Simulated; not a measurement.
# CsC16: a closer look at a trial structure, part 3 of 3

This session takes a relaxed cell of CsC16 and sets out to see whether it has a gap, which orbitals make up the states near it and how charge is shared and see how the gap depends on the functional.

DFT PBE+D3(BJ), scalar-relativistic, plane waves, PAW. Earlier steps stand in the parts before.

### Step 6. Level of theory: PBEsol

File input.yaml:

```yaml
crystal:
  lattice:
    - [4.9441274172, 0.0, 0.0]
    - [-2.4720637086, 4.2817399429, 0.0]
    - [0.0, 0.0, 9.4737284789]
  atoms:
    - { symbol: Cs, position: [0.0, 0.0, 0.0] }
    - { symbol: C, position: [0.3332596186, 0.1666298093, 0.6818953553] }
    - { symbol: C, position: [0.3333333333, 0.6666666667, 0.683628452] }
    - { symbol: C, position: [0.8333701907, 0.1666298093, 0.6818953553] }
    - { symbol: C, position: [0.8333701907, 0.6667403814, 0.6818953553] }
    - { symbol: C, position: [0.1666298093, 0.3332596186, 0.6818953553] }
    - { symbol: C, position: [0.1666298093, 0.8333701907, 0.6818953553] }
    - { symbol: C, position: [0.6666666667, 0.3333333333, 0.683628452] }
    - { symbol: C, position: [0.6667403814, 0.8333701907, 0.6818953553] }
    - { symbol: C, position: [0.3332596186, 0.1666298093, 0.3181046447] }
    - { symbol: C, position: [0.3333333333, 0.6666666667, 0.316371548] }
    - { symbol: C, position: [0.8333701907, 0.1666298093, 0.3181046447] }
    - { symbol: C, position: [0.8333701907, 0.6667403814, 0.3181046447] }
    - { symbol: C, position: [0.1666298093, 0.3332596186, 0.3181046447] }
    - { symbol: C, position: [0.1666298093, 0.8333701907, 0.3181046447] }
    - { symbol: C, position: [0.6666666667, 0.3333333333, 0.316371548] }
    - { symbol: C, position: [0.6667403814, 0.8333701907, 0.3181046447] }
basis:
  ecutwfc: 420
kpoints:
  mp_grid: { grid: [12, 12, 4] }
  band_path:
    path:
      - [[0.0, 0.0, 0.0], [0.5, 0.0, 0.0], [0.33333333, 0.33333333, 0.0], [0.0, 0.0, 0.0], [0.0, 0.0, 0.5], [0.5, 0.0, 0.5], [0.33333333, 0.33333333, 0.5], [0.0, 0.0, 0.5]]
      - [[0.5, 0.0, 0.5], [0.5, 0.0, 0.0]]
      - [[0.33333333, 0.33333333, 0.5], [0.33333333, 0.33333333, 0.0]]
    npoints: 10
hamiltonian:
  xc: pbesol
scf:
  occupations: { method: gaussian, width: 0.1 }
  n_extra_bands: 42
output:
  forces: true
  stress: true
  eigenvalues: true
  populations: true
  dos: { projected: true, de: 0.02, nscf_kmesh: { grid: [15, 15, 5] } }
  bader: false
  write_density: true
  write_potential: true
  elf: true
  volumetric_format: npy
```

Launch:

```bash
$ dft run input.yaml --threads 1 --pin off --max-ram 2560MiB --backend cpu --events-out ev --progress --plain --runs-dir out
```

Output:

```text
Warning: RAYON_NUM_THREADS=1 ignored (pool sized by the plan → 1); use --threads N
scf.n_extra_bands = 42 over 37 filled bands (N_el = 73.0): the run solves 79 bands
Engine: dft, aarch64-unknown-linux-gnu
Pseudopotentials: kind: paw
Pseudopotential: Cs, paw, valence charge 9, recommended cutoff 420 eV (normal), Cs.paw
Pseudopotential: C, paw, valence charge 4, recommended cutoff 420 eV (normal), C.paw
Functional definition: PBEsol
  exchange = pbesol_x
  correlation = pbesol_c
Crystal: 17 atoms, lattice volume = 200.554 Å³
Basis set: ecut = 420 eV, 3913 PW (Γ), exchange–correlation on 72×72×128 points (8 copies of the dense FFT grid, shifted against one another)
Bands: 79, of which v1, the nominal top of the filled ones, is band 37 counted from 1 (36 counted from 0)
Symmetry: 24 space group operations
Space group: P6/mmm (ITA 191), of the structure as read, at distance tolerance 5.9e-5 Å
k-points: 57 of 576
Non-local potential: Cs, projectors of the file, l = 0: 3, l = 1: 2, l = 2: 2, l = 3: 2
Non-local potential: C, projectors of the file, l = 0: 2, l = 1: 2, l = 2: 1
PAW form: soft (Blöchl's): semilocal exchange-correlation on the pseudo side does not see the compensation charge
PAW frozen core: Cs, regenerated for the run's functional, and the local potential with it (the file was generated under x = pbe(κ = 0.804, μ = 0.2195149727645171), c = pbe(β = 0.06672455060314922))
PAW frozen core: C, regenerated for the run's functional, and the local potential with it (the file was generated under x = pbe(κ = 0.804, μ = 0.2195149727645171), c = pbe(β = 0.06672455060314922))
PAW one-centre angular grid: Cs, 194 points (default); XC on 64 Gauss nodes
PAW one-centre angular grid: C, 110 points (default); XC on 64 Gauss nodes
Initial density: superposition of atomic densities (neutral atoms: chi_scale 0, normalization atom), corrected by the library's trained network
Initial wavefunctions: pseudopotential atomic-orbital guess
Functional: x = pbesol(κ = 0.804, μ = 0.12345679012345678), c = pbesol(β = 0.046)
SCF iter   1: F=—  HF=-9533.610801 eV  |F-HF|=—  |Δ(HF+E_count)|=         —  Δρ=3.75e-3  dr2=9.95e-2  ethr=1.77e-3  ⟨swp⟩=5.7  Hψ=20972  notcnv=0  defer=999
preconditioner: auto → LDOS  [metal: Δε(μ)=0.082 eV  Ē_g=17.986 eV  σ=0.100 eV  W_gap=0.39  n_scr=36 (ndim 8)  ℏωp=22.4 eV  f_vac=0.117  D(μ)=3.64/eV (n_scr^D=22)  β→1.0]
SCF iter   2: F=—  HF=-9533.599365 eV  |F-HF|=—  |Δ(HF+E_count)|=   1.14e-2  Δρ=1.71e-3  dr2=7.82e-3  ethr=1.36e-4  ⟨swp⟩=2.1  Hψ=6408  notcnv=0  defer=1543
SCF iter   3: F=—  HF=-9533.599180 eV  |F-HF|=—  |Δ(HF+E_count)|=   1.85e-4  Δρ=6.12e-4  dr2=4.77e-3  ethr=1.07e-5  ⟨swp⟩=2.2  Hψ=4408  notcnv=0  defer=1543
SCF iter   4: F=—  HF=-9533.598856 eV  |F-HF|=—  |Δ(HF+E_count)|=   3.24e-4  Δρ=2.37e-4  dr2=7.77e-4  ethr=6.53e-6  ⟨swp⟩=2.1  Hψ=3171  notcnv=0  defer=1543
SCF iter   5: F=—  HF=-9533.598767 eV  |F-HF|=—  |Δ(HF+E_count)|=   8.88e-5  Δρ=7.75e-5  dr2=5.12e-5  ethr=1.06e-6  ⟨swp⟩=2.0  Hψ=3922  notcnv=0  defer=1543
SCF iter   6: F=—  HF=-9533.598711 eV  |F-HF|=—  |Δ(HF+E_count)|=   5.62e-5  Δρ=2.56e-5  dr2=1.71e-6  ethr=7.02e-8  ⟨swp⟩=2.1  Hψ=4328  notcnv=0  defer=1547
SCF iter   7: F=-9533.598711 eV  HF=-9533.598711 eV  |F-HF|=1.28e-8  |Δ(HF+E_count)|=   3.96e-7  Δρ=3.98e-6  dr2=7.26e-8  ethr=1.37e-10  ⟨swp⟩=20.9  Hψ=44163  notcnv=0
SCF 1 converged in 7 iterations: F = -9533.598711 eV  dr2 = 7.26e-8
NSCF: frozen V_eff on 93 k-points
NSCF: frozen V_eff on 81 k-points
SCF converged after 7 iterations
Free energy (F): -9533.598711 eV
Harris-Foulkes:  -9533.598711 eV  (|F-HF|=1.28e-8)
Internal energy: -9533.579672 eV  (E = F + TS)
E sigma→0 (E₀):  -9533.589191 eV
Entropy (-TS):   -0.019039 eV (-1.120 meV/atom)
Fermi energy:    7.351130 eV
--- Per-component energies (eV) ---
  E_band       = -210.852356
  E_kinetic    = 1597.178651
  E_local      = -4297.639520  (includes V_loc(G=0)·N_el)
  E_nonlocal   = 467.901043
  E_hartree    = 1614.522219
  E_xc         = -935.810246
  E_vxc        = -1074.846251  (∫ρ·V_xc dr)
  E_paw        = -6510.817300  (= ΣΔE_a)
  E_vpaw       = -132.503554  (= ΣTr[D̂ρ^β])
  E_aug_tail   = 0.000131  (compensation charges beyond the density's cutoff)
  E_ewald      = -1469.396418
  E_core_change = 0.481768  (= ΣΔE_core)
  E_smearing   = -0.019039  (= −TS)
  E_closure    = -0.000000  (closes the sum)
  Σ components = -9533.598711   (vs F -9533.598711, Δ=0.00e0)
--- Forces (eV/Å), atoms counted from 1 ---
  atom   1  Cs    -0.00000000    -0.00000000     0.00000000
  atom   2  C     -0.01008960    -0.00582524     0.02498980
  atom   3  C      0.00000000     0.00000000     0.02522049
  atom   4  C      0.01008960    -0.00582524     0.02498980
  atom   5  C      0.00000000     0.01165047     0.02498980
  atom   6  C     -0.00000000    -0.01165047     0.02498980
  atom   7  C     -0.01008960     0.00582524     0.02498980
  atom   8  C      0.00000000    -0.00000000     0.02522049
  atom   9  C      0.01008960     0.00582524     0.02498980
  atom  10  C     -0.01008960    -0.00582524    -0.02498980
  atom  11  C      0.00000000     0.00000000    -0.02522049
  atom  12  C      0.01008960    -0.00582524    -0.02498980
  atom  13  C     -0.00000000     0.01165047    -0.02498980
  atom  14  C     -0.00000000    -0.01165047    -0.02498980
  atom  15  C     -0.01008960     0.00582524    -0.02498980
  atom  16  C      0.00000000    -0.00000000    -0.02522049
  atom  17  C      0.01008960     0.00582524    -0.02498980
  max |Σ_I F_I| component: 5.90e-17 eV/Å
--- Stress (GPa, compression-positive) ---
       -1.309170      -0.000000       0.000000
        0.000000      -1.309170       0.000000
        0.000000       0.000000      -0.167022
  P = ⅓ Tr σ = -0.9285 GPa (-9.285 kbar)
--- Band table (eV; the first three rows and the last of 57) ---
  k-point 0: bands = ["-16.2057", "-12.9764", "-12.8827", "-7.7420", "-7.7420", "-7.6840", "-7.6486", "-7.6486", "-7.5973", "-6.7464", "-6.7107", "-6.7091", "-6.7091", "-6.6362", "-6.6362", "-3.2072", "-2.9470", "-2.9470", "-1.6912", "-0.3284", "0.1345", "0.1444", "0.1444", "0.1561", "0.1643", "0.1643", "3.5341", "3.5341", "3.5471", "3.5471", "3.7463", "3.7463", "3.7841", "4.1835", "4.1835", "4.3861", "6.8473", "7.4403", "7.4403", "7.8801", "8.3190", "8.3190", "8.4095", "10.7065", "10.7065", "11.3626", "12.4807", "12.5501", "12.5501", "13.4021", "13.6211", "13.6716", "13.6716", "13.8149", "13.8261", "13.8261", "14.7469", "14.7469", "14.7815", "14.7933", "14.7933", "16.5994", "16.5994", "17.1013", "17.1013", "17.7172", "17.8690", "18.5077", "18.5102", "18.6314", "18.6373", "18.6373", "18.8066", "19.0135", "19.0280", "19.0389", "19.4961", "19.4961", "20.3270"]
  k-point 1: bands = ["-16.2056", "-12.9895", "-12.8691", "-7.7391", "-7.7391", "-7.6839", "-7.6516", "-7.6516", "-7.5974", "-6.7679", "-6.7088", "-6.7088", "-6.6884", "-6.6364", "-6.6364", "-3.2709", "-2.9458", "-2.9458", "-1.4702", "-0.5114", "0.1343", "0.1436", "0.1436", "0.1561", "0.1649", "0.1649", "3.5342", "3.5342", "3.5472", "3.5472", "3.6627", "3.6627", "3.7917", "4.2797", "4.2797", "4.3763", "6.9506", "7.5010", "7.5010", "7.8397", "8.2065", "8.2065", "8.4027", "10.8024", "10.8024", "11.2164", "12.4495", "12.4495", "12.6153", "13.4603", "13.6668", "13.6668", "13.6706", "13.7674", "13.8270", "13.8270", "14.7491", "14.7492", "14.7492", "14.7899", "14.7899", "16.3891", "16.3891", "17.4917", "17.4917", "17.6519", "17.8528", "17.8743", "18.3060", "18.8105", "18.8555", "18.8555", "18.8911", "19.0138", "19.0227", "19.5036", "19.5036", "20.1239", "20.2819"]
  k-point 2: bands = ["-16.2056", "-13.0002", "-12.8580", "-7.7360", "-7.7360", "-7.6837", "-7.6549", "-7.6549", "-7.5976", "-6.7810", "-6.7085", "-6.7085", "-6.6744", "-6.6367", "-6.6367", "-3.3268", "-2.9446", "-2.9446", "-1.0789", "-0.8719", "0.1344", "0.1433", "0.1433", "0.1561", "0.1654", "0.1654", "3.5335", "3.5335", "3.5471", "3.5471", "3.5989", "3.5989", "3.7989", "4.3554", "4.3554", "4.3659", "7.1018", "7.5836", "7.5836", "7.6755", "8.0756", "8.0756", "8.5023", "10.8964", "10.8964", "10.9908", "12.3550", "12.3550", "12.8675", "13.5224", "13.6265", "13.6614", "13.6614", "13.8280", "13.8280", "13.8808", "14.5319", "14.7507", "14.7507", "14.7872", "14.7872", "16.2061", "16.2061", "17.3478", "17.7675", "17.8606", "18.0372", "18.0372", "18.4449", "18.8141", "19.0142", "19.0197", "19.0454", "19.0454", "19.1017", "19.6037", "19.6037", "19.6500", "19.6500"]
  k-point 56: bands = ["-16.1839", "-11.0952", "-11.0234", "-11.0234", "-10.9550", "-10.9207", "-10.9207", "-6.0375", "-6.0375", "-5.9687", "-5.9687", "-4.1001", "-4.0127", "-3.1524", "-3.1524", "-3.0556", "-1.2162", "-1.2162", "-1.1843", "-1.1715", "-1.1715", "-1.1429", "0.1197", "0.1286", "0.1286", "0.1487", "0.1608", "0.1608", "0.6289", "0.6289", "1.0557", "1.3272", "1.4968", "1.4968", "6.0449", "6.0449", "6.6156", "6.6156", "9.7455", "9.7455", "10.6542", "10.6542", "11.6053", "12.5263", "12.5263", "12.5747", "12.8000", "12.8000", "12.9553", "13.0239", "13.9275", "14.4204", "14.4204", "15.1298", "15.1298", "15.5051", "16.2527", "16.2537", "16.2977", "16.2977", "16.3583", "16.3583", "16.7286", "16.7286", "17.2835", "17.7073", "17.7073", "17.7741", "17.8303", "17.8303", "17.8637", "17.9311", "18.0456", "18.0456", "18.5311", "18.9185", "18.9433", "19.8318", "19.8318"]
--- Löwdin populations: 17 sites ---
  site symbol       q [e]
     0     Cs      8.1621
     1      C      4.0178
     2      C      4.0099
     3      C      4.0178
     4      C      4.0178
     5      C      4.0178
     6      C      4.0178
     7      C      4.0099
     8      C      4.0178
     9      C      4.0178
    10      C      4.0099
    11      C      4.0178
    12      C      4.0178
    13      C      4.0178
    14      C      4.0178
    15      C      4.0099
    16      C      4.0178
  spilling = 0.008016 (of n_electrons = 73.000000)
```

It took 2.5 min on 1 thread of Arm Neoverse V2, shared host; peak memory 1.1 GiB.

By site:

| atom | Löwdin electrons |
| --- | --- |
| Cs1 | 8.16 |
| C2 | 4.02 |
| C3 | 4.01 |
| C4 | 4.02 |
| C5 | 4.02 |
| C6 | 4.02 |
| C7 | 4.02 |
| C8 | 4.01 |
| C9 | 4.02 |
| C10 | 4.02 |
| C11 | 4.01 |
| C12 | 4.02 |
| C13 | 4.02 |
| C14 | 4.02 |
| C15 | 4.02 |
| C16 | 4.01 |
| C17 | 4.02 |

The Löwdin counts miss 0.58 of the 73 electrons, which the atomic orbitals do not span, so they are no charges.

bands.tsv at the labelled points (eV, zero at the Fermi level; the bands nearest the Fermi level):

| point | band 34 | band 35 | band 36 | band 37 | band 38 | band 39 | band 40 | band 41 |
| --- | --- | --- | --- | --- | --- | --- | --- | --- |
| Γ | -3.17 | -3.17 | -2.96 | -0.50 | 0.09 | 0.09 | 0.53 | 0.97 |
| M | -4.02 | -3.53 | -3.30 | 1.25 | 1.51 | 1.54 | 1.93 | 2.06 |
| K | -5.51 | -1.28 | -1.28 | -0.76 | -0.76 | 2.24 | 2.24 | 3.76 |
| Γ | -3.17 | -3.17 | -2.96 | -0.50 | 0.09 | 0.09 | 0.53 | 0.97 |
| A | -3.00 | -3.00 | -2.98 | -0.25 | 0.23 | 0.23 | 0.32 | 0.72 |
| L | -3.96 | -3.44 | -3.34 | 1.37 | 1.48 | 1.56 | 1.98 | 2.00 |
| H | -5.85 | -1.31 | -1.31 | -0.74 | -0.74 | 2.39 | 2.39 | 3.30 |
| A | -3.00 | -3.00 | -2.98 | -0.25 | 0.23 | 0.23 | 0.32 | 0.72 |
| L | -3.96 | -3.44 | -3.34 | 1.37 | 1.48 | 1.56 | 1.98 | 2.00 |
| M | -4.02 | -3.53 | -3.30 | 1.25 | 1.51 | 1.54 | 1.93 | 2.06 |
| H | -5.85 | -1.31 | -1.31 | -0.74 | -0.74 | 2.39 | 2.39 | 3.30 |
| K | -5.51 | -1.28 | -1.28 | -0.76 | -0.76 | 2.24 | 2.24 | 3.76 |

States per cell in windows of 1 eV, from dos.tsv and pdos.tsv (zero at the Fermi level):

```
from  to  total  C 2p
  -8  -7   7.80  7.26
  -7  -6   5.88  5.61
  -6  -5   5.10  4.94
  -5  -4   4.80  4.73
  -4  -3   3.41  3.37
  -3  -2   1.71  1.69
  -2  -1   0.44  0.43
  -1   0   1.00  0.81
   0   1   3.33  2.62
   1   2   3.85  2.33
   2   3   3.71  1.72
   3   4   4.28  1.58
   4   5   5.28  1.42
   5   6   3.94  1.21
```

Below -8 eV lie 43 or so more states.

Density in a lattice plane of the grid's cell (edges 4.94 and 4.94 Å, at 0.316 of the third edge), which holds C.

Ten even steps from '0' (0.15 e/Å³) to '9' (2.05 e/Å³):
```
002479963100002479963100
124689863211124689863211
357888864323457888864323
799999976556799999976556
998889998889998889998889
765567999998765567998998
332346888875432346888875
111235899642111235899642
000136997420000136997420
001257975210001257975210
002479963100002479963100
124699853211124699853211
357888864323457888864323
789989976556789999976556
998889998889998889998889
765567999999765567999999
332346888875432346888875
111236898642111236898642
000136997420000136997420
000257975210001257975200
```
Columns run along the first of these edges and rows up along the second, over one cell in 24 and 20 even steps from the bottom left corner. Atoms in the plane (fractional): C at (0.33, 0.17), C at (0.33, 0.67), C at (0.83, 0.17), C at (0.83, 0.67), C at (0.17, 0.33), C at (0.17, 0.83), C at (0.67, 0.33), C at (0.67, 0.83).

ELF in the same plane.

Values, 12 rows by 12 columns:
```
0.22 0.51 0.59 0.60 0.52 0.23 0.23 0.51 0.58 0.60 0.53 0.22
0.78 0.59 0.04 0.56 0.77 0.55 0.77 0.55 0.04 0.57 0.78 0.53
0.93 0.60 0.56 0.92 0.59 0.59 0.92 0.59 0.57 0.92 0.57 0.60
0.78 0.52 0.77 0.59 0.05 0.55 0.76 0.54 0.76 0.57 0.04 0.58
0.23 0.23 0.55 0.59 0.55 0.50 0.24 0.24 0.54 0.59 0.55 0.51
0.04 0.23 0.77 0.92 0.76 0.24 0.04 0.24 0.76 0.92 0.77 0.23
0.23 0.51 0.55 0.59 0.54 0.24 0.24 0.50 0.55 0.59 0.55 0.23
0.78 0.58 0.04 0.57 0.76 0.54 0.76 0.55 0.05 0.59 0.77 0.52
0.93 0.60 0.57 0.92 0.57 0.59 0.92 0.59 0.59 0.92 0.56 0.60
0.78 0.53 0.78 0.57 0.04 0.55 0.77 0.55 0.77 0.56 0.04 0.59
0.22 0.22 0.53 0.60 0.58 0.51 0.23 0.23 0.52 0.60 0.59 0.51
0.03 0.22 0.78 0.93 0.78 0.23 0.04 0.23 0.78 0.93 0.78 0.22
```
Columns run along the first of these edges and rows up along the second, over one cell in 12 and 12 even steps from the bottom left corner. Atoms in the plane (fractional): C at (0.33, 0.17), C at (0.33, 0.67), C at (0.83, 0.17), C at (0.83, 0.67), C at (0.17, 0.33), C at (0.17, 0.83), C at (0.67, 0.33), C at (0.67, 0.83).

Both are smooth fields of the valence electrons: close to the nuclei they are not physical.

The highest ELF values outside the cores: 0.93 on the C–C line, 0.7 Å from C.

### Step 7. Changed: accuracy low, spin_polarized true, ecutwfc left out

Changes to input.yaml since step 6:

```diff
@@ -23,12 +23,4 @@
     - { symbol: C, position: [0.6667403814, 0.8333701907, 0.3181046447] }
-basis:
-  ecutwfc: 420
 kpoints:
   mp_grid: { grid: [12, 12, 4] }
-  band_path:
-    path:
-      - [[0.0, 0.0, 0.0], [0.5, 0.0, 0.0], [0.33333333, 0.33333333, 0.0], [0.0, 0.0, 0.0], [0.0, 0.0, 0.5], [0.5, 0.0, 0.5], [0.33333333, 0.33333333, 0.5], [0.0, 0.0, 0.5]]
-      - [[0.5, 0.0, 0.5], [0.5, 0.0, 0.0]]
-      - [[0.33333333, 0.33333333, 0.5], [0.33333333, 0.33333333, 0.0]]
-    npoints: 10
 hamiltonian:
@@ -37,13 +29,8 @@
   occupations: { method: gaussian, width: 0.1 }
-  n_extra_bands: 42
 output:
   forces: true
+  eigenvalues: true
   stress: true
-  eigenvalues: true
-  populations: true
-  dos: { projected: true, de: 0.02, nscf_kmesh: { grid: [15, 15, 5] } }
-  bader: false
-  write_density: true
-  write_potential: true
-  elf: true
-  volumetric_format: npy
+accuracy: low
+magnetization:
+  spin_polarized: true
```

Launch:

```bash
$ dft run input.yaml --threads 1 --pin off --max-ram 2560MiB --backend cpu --events-out ev --progress --plain --runs-dir out
```

Output (excerpt; [...] marks lines left out):

```text
Warning: RAYON_NUM_THREADS=1 ignored (pool sized by the plan → 1); use --threads N
[...]
Pseudopotentials: kind: paw
Pseudopotential: Cs, paw, valence charge 9, recommended cutoff 420 eV (normal), Cs.paw
Pseudopotential: C, paw, valence charge 4, recommended cutoff 420 eV (normal), C.paw
Functional definition: PBEsol
[...]
Crystal: 17 atoms, lattice volume = 200.554 Å³
[...]
  atom   5  C      0.00000000     0.01169832     0.02497318
  atom   6  C      0.00000000    -0.01169832     0.02497318
  atom   7  C     -0.01013104     0.00584916     0.02497318
  atom   8  C      0.00000000    -0.00000000     0.02520340
[...]
--- Stress (GPa, compression-positive) ---
       -1.309537       0.000000       0.000000
        0.000000      -1.309537       0.000000
        0.000000       0.000000      -0.167124
  P = ⅓ Tr σ = -0.9287 GPa (-9.287 kbar)
--- Band table (eV; the first three rows and the last of 114) ---
[...]
```

Run time: 55 s. Hardware: 1 thread of Arm Neoverse V2, shared host; peak memory 1 GiB.

| run | ending | energy change | pressure (GPa) | gap (eV) | force (eV/Å) | cycles | time |
| --- | --- | --- | --- | --- | --- | --- | --- |
| step 6 | converged | 0 | -0.9 | 0.00 | 0.03 | 7 | 2.5 min |
| variant | converged | 0.0 meV/atom | -0.9 | 0.00 | 0.03 | 14 | 55 s |

With the changed accuracy level and spin polarisation the energy stays within 0.5 meV/atom: no moment was seeded, so none could form, and both runs end non-magnetic.

### Step 8. Comparison of the levels of theory

| level | gap (eV) | pressure (GPa) | CPU time | against the first |
| --- | --- | --- | --- | --- |
| PBE+D3(BJ) | 0.00 | 0.0 | 2.5 min | × 1 |
| r2SCAN | 0.00 | -1.3 | 4.3 min | × 1.7 |
| PBEsol | 0.00 | -0.9 | 2.5 min | × 1 |

All at the geometry relaxed with the first.

### Step 9. Summary of results

The summary covers parts 1 to 3.

| quantity | value |
| --- | --- |
| gap | none (metal) |
| states at the Fermi level | 2.70 per eV per cell |
| gap (r2SCAN) | none (metal) |
| states at the Fermi level (r2SCAN) | 2.57 per eV per cell |
| gap (PBEsol) | none (metal) |
| states at the Fermi level (PBEsol) | 2.65 per eV per cell |

What this shows: Bands cross the Fermi level: a metal at this level of theory. Of the projected weight within 0.25 eV of the Fermi level, the largest part is C 2p (85 %). All levels find a metal. 
